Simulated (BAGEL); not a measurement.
**C4H7 (cyclobutyl radical): UHF/3-21G (density fitting with qzvpp-jkfit)**

What is the electronic atomisation energy of C4H7 (cyclobutyl radical) at UHF/3-21G (density fitting with qzvpp-jkfit)? 

Program for the calculation: BAGEL 1.2.2.

8 further runs of the same task are left out: 2 that didn't finish, 6 set aside as unsound or not needed.

### 1 The molecule

C4H7: 11 atoms, total charge 0, spin state doublet. SMILES: `[CH]1CCC1`. The coordinates come from a PBE0-D4/def2-TZVP relaxation.

Bond lengths: C1–C2 1.493 Å, C2–C3 1.552 Å, C1–C4 1.493 Å, C3–C4 1.552 Å, C1–H5 1.083 Å, C2–H6 1.097 Å, C2–H7 1.098 Å, C3–H8 1.090 Å, C3–H9 1.090 Å, C4–H10 1.098 Å, C4–H11 1.097 Å. Some angles: C1–C2–C3 87.8°, C2–C1–C4 94.5°, C2–C3–C4 89.8°, C1–C4–C3 87.8°, C1–C2–H6 115.9°, C1–C2–H7 115.7°, C3–C2–H6 115.1°, C3–C2–H7 114.9°, C2–C1–H5 132.8°, C4–C1–H5 132.8°.

### 2 A single-point energy at UHF/3-21G (density fitting with qzvpp-jkfit)

Contents of job.json:

```json
{ "bagel" : [

{
  "title" : "molecule",
  "basis" : "3-21g",
  "df_basis" : "qzvpp-jkfit",
  "angstrom" : "true",
  "geometry" : [
    { "atom" : "C", "xyz" : [      -0.334000,       0.671100,      -0.857500 ] },
    { "atom" : "C", "xyz" : [      -0.005200,       0.938800,       0.573800 ] },
    { "atom" : "C", "xyz" : [       0.284100,      -0.578000,       0.730100 ] },
    { "atom" : "C", "xyz" : [      -0.057900,      -0.793200,      -0.768300 ] },
    { "atom" : "H", "xyz" : [      -0.643200,       1.312600,      -1.673200 ] },
    { "atom" : "H", "xyz" : [      -0.827300,       1.322400,       1.191300 ] },
    { "atom" : "H", "xyz" : [       0.856800,       1.594900,       0.749900 ] },
    { "atom" : "H", "xyz" : [      -0.382800,      -1.093600,       1.421600 ] },
    { "atom" : "H", "xyz" : [       1.313300,      -0.817400,       0.998700 ] },
    { "atom" : "H", "xyz" : [       0.773100,      -1.159600,      -1.384700 ] },
    { "atom" : "H", "xyz" : [      -0.911700,      -1.455000,      -0.961000 ] }
  ]
},

{ "title" : "uhf", "nopen" : 1 },

{ "title" : "print", "file" : "orbitals.molden", "orbitals" : "true" }

]}
```

Started as:

```
$ BAGEL_NUM_THREADS=1 BAGEL job.json > job.out
```

What it wrote:

```text
* using 1 threads per process

  ===============================================================
  ===============================================================

  *** Geometry ***

  { "atom" : "C", "xyz" : [     -0.631169,      1.268195,     -1.620440 ] },
  { "atom" : "C", "xyz" : [     -0.009827,      1.774075,      1.084325 ] },
  { "atom" : "C", "xyz" : [      0.536871,     -1.092262,      1.379689 ] },
  { "atom" : "C", "xyz" : [     -0.109415,     -1.498931,     -1.451877 ] },
  { "atom" : "H", "xyz" : [     -1.215472,      2.480455,     -3.161890 ] },
  { "atom" : "H", "xyz" : [     -1.563370,      2.498974,      2.251231 ] },
  { "atom" : "H", "xyz" : [      1.619117,      3.013924,      1.417106 ] },
  { "atom" : "H", "xyz" : [     -0.723387,     -2.066604,      2.686435 ] },
  { "atom" : "H", "xyz" : [      2.481777,     -1.544662,      1.887269 ] },
  { "atom" : "H", "xyz" : [      1.460947,     -2.191326,     -2.616704 ] },
  { "atom" : "H", "xyz" : [     -1.722863,     -2.749552,     -1.816027 ] },

  Number of auxiliary basis functions:      426

  Since a DF basis is specified, we compute 2- and 3-index integrals:
    o Being stored without compression. Storage requirement is 0.009 GB

  Number of basis functions:       50
  Number of electrons      :       31

    * METHOD: MOLECULE                             0.14

  *** Open-shell HF ***

  === Nuclear Repulsion ===
   119.3771760498

      * DIIS with orbital gradients will be used.

  === UHF iteration (3-21g) ===
      0       -154.52046571          0.03469400           0.04
      1       -154.58841520          0.00865501           0.04
      2       -154.59622975          0.00399947           0.04
      3       -154.59756578          0.00102015           0.04
      4       -154.59801967          0.00017523           0.04
      5       -154.59810957          0.00006282           0.04
      6       -154.59813120          0.00001717           0.04
      7       -154.59814128          0.00000986           0.04
      8       -154.59814670          0.00000356           0.04
      9       -154.59814764          0.00000153           0.04
     10       -154.59814785          0.00000057           0.04
     11       -154.59814790          0.00000038           0.04
     12       -154.59814792          0.00000020           0.04
     13       -154.59814792          0.00000005           0.04
     14       -154.59814792          0.00000001           0.04
     15       -154.59814792          0.00000001           0.04
    * SCF iteration converged.

    * S^2 (UHF) is 0.7678

    * Permanent dipole moment:
           (   -0.017886,     0.025968,    -0.032789) a.u.

    * METHOD: UHF                                  0.72

    * METHOD: PRINT                                0.01

  ===============================================================
```

Wall time 0.99 s (1 thread of Arm Neoverse V1, shared host).

### 3 The C atom

Contents of input.json:

```json
{ "bagel" : [

{
  "title" : "molecule",
  "basis" : "3-21g",
  "df_basis" : "qzvpp-jkfit",
  "angstrom" : true,
  "geometry" : [
    { "atom" : "C", "xyz" : [    0.000000,    0.000000,    0.000000 ] }
  ]
},
{ "title" : "uhf", "nopen" : 2 },
{ "title" : "print", "file" : "orbitals.molden", "orbitals" : true }

]}
```

Run the same way, it converges to -37.48108 Eh (log not shown).

### 4 The H atom at the same level

Contents of input.json:

```json
{ "bagel": [

{
  "title": "molecule",
  "basis": "3-21g",
  "df_basis": "qzvpp-jkfit",
  "angstrom": "true",
  "geometry": [
    { "atom": "H", "xyz": [       0.000000,       0.000000,       0.000000 ] }
  ]
},

{ "title": "uhf", "nopen": 1 },

{ "title": "print", "file": "orbitals.molden", "orbitals": "true" }

]}
```

Started as:

```
$ BAGEL_NUM_THREADS=1 BAGEL input.json > input.out
```

What it wrote:

```text
* using 1 threads per process

  ===============================================================
  ===============================================================

  *** Geometry ***

  { "atom" : "H", "xyz" : [      0.000000,      0.000000,      0.000000 ] },

  Number of auxiliary basis functions:       18

  Since a DF basis is specified, we compute 2- and 3-index integrals:
    o Being stored without compression. Storage requirement is 0.000 GB

  Number of basis functions:        2
  Number of electrons      :        1

    * METHOD: MOLECULE                             0.01

  *** Open-shell HF ***

  === Nuclear Repulsion ===
     0.0000000000

      * DIIS with orbital gradients will be used.

  === UHF iteration (3-21g) ===
      0         -0.48950371          0.09163385           0.00
      1         -0.49554995          0.02860283           0.00
      2         -0.49613575          0.00890675           0.00
      3         -0.49619861          0.00000000           0.00
    * SCF iteration converged.

    * S^2 (UHF) is 0.7500

    * Permanent dipole moment:
           (    0.000000,     0.000000,     0.000000) a.u.

    * METHOD: UHF                                  0.01

    * METHOD: PRINT                                0.00

  ===============================================================
```

Run time: 0.14 s. Hardware: 1 thread of Arm Neoverse V1, shared host.

### 5 Outcome

At UHF/3-21G (density fitting with qzvpp-jkfit):

| quantity | value |
| --- | --- |
| molecule: total energy | -154.59815 Eh |
| molecule: dipole moment | 0.12 D |
| molecule: ⟨S²⟩ | 0.768 |
| C atom: total energy | -37.48108 Eh |
| C atom: dipole moment | 0.00 D |
| C atom: ⟨S²⟩ | 2.001 |
| H atom: total energy | -0.49620 Eh |
| H atom: dipole moment | 0.00 D |
| H atom: ⟨S²⟩ | 0.750 |
| electronic atomisation energy | 32.666 eV |

In words: Taking the molecule apart into free atoms costs 32.67 eV (3152 kJ/mol), before zero-point energy and without spin-orbit coupling. Hartree–Fock lacks the correlation of the bonding pairs, which as a rule makes this value much too low; in minimal bases other errors can mask that. The basis has no polarisation functions, which makes bonds too weak.
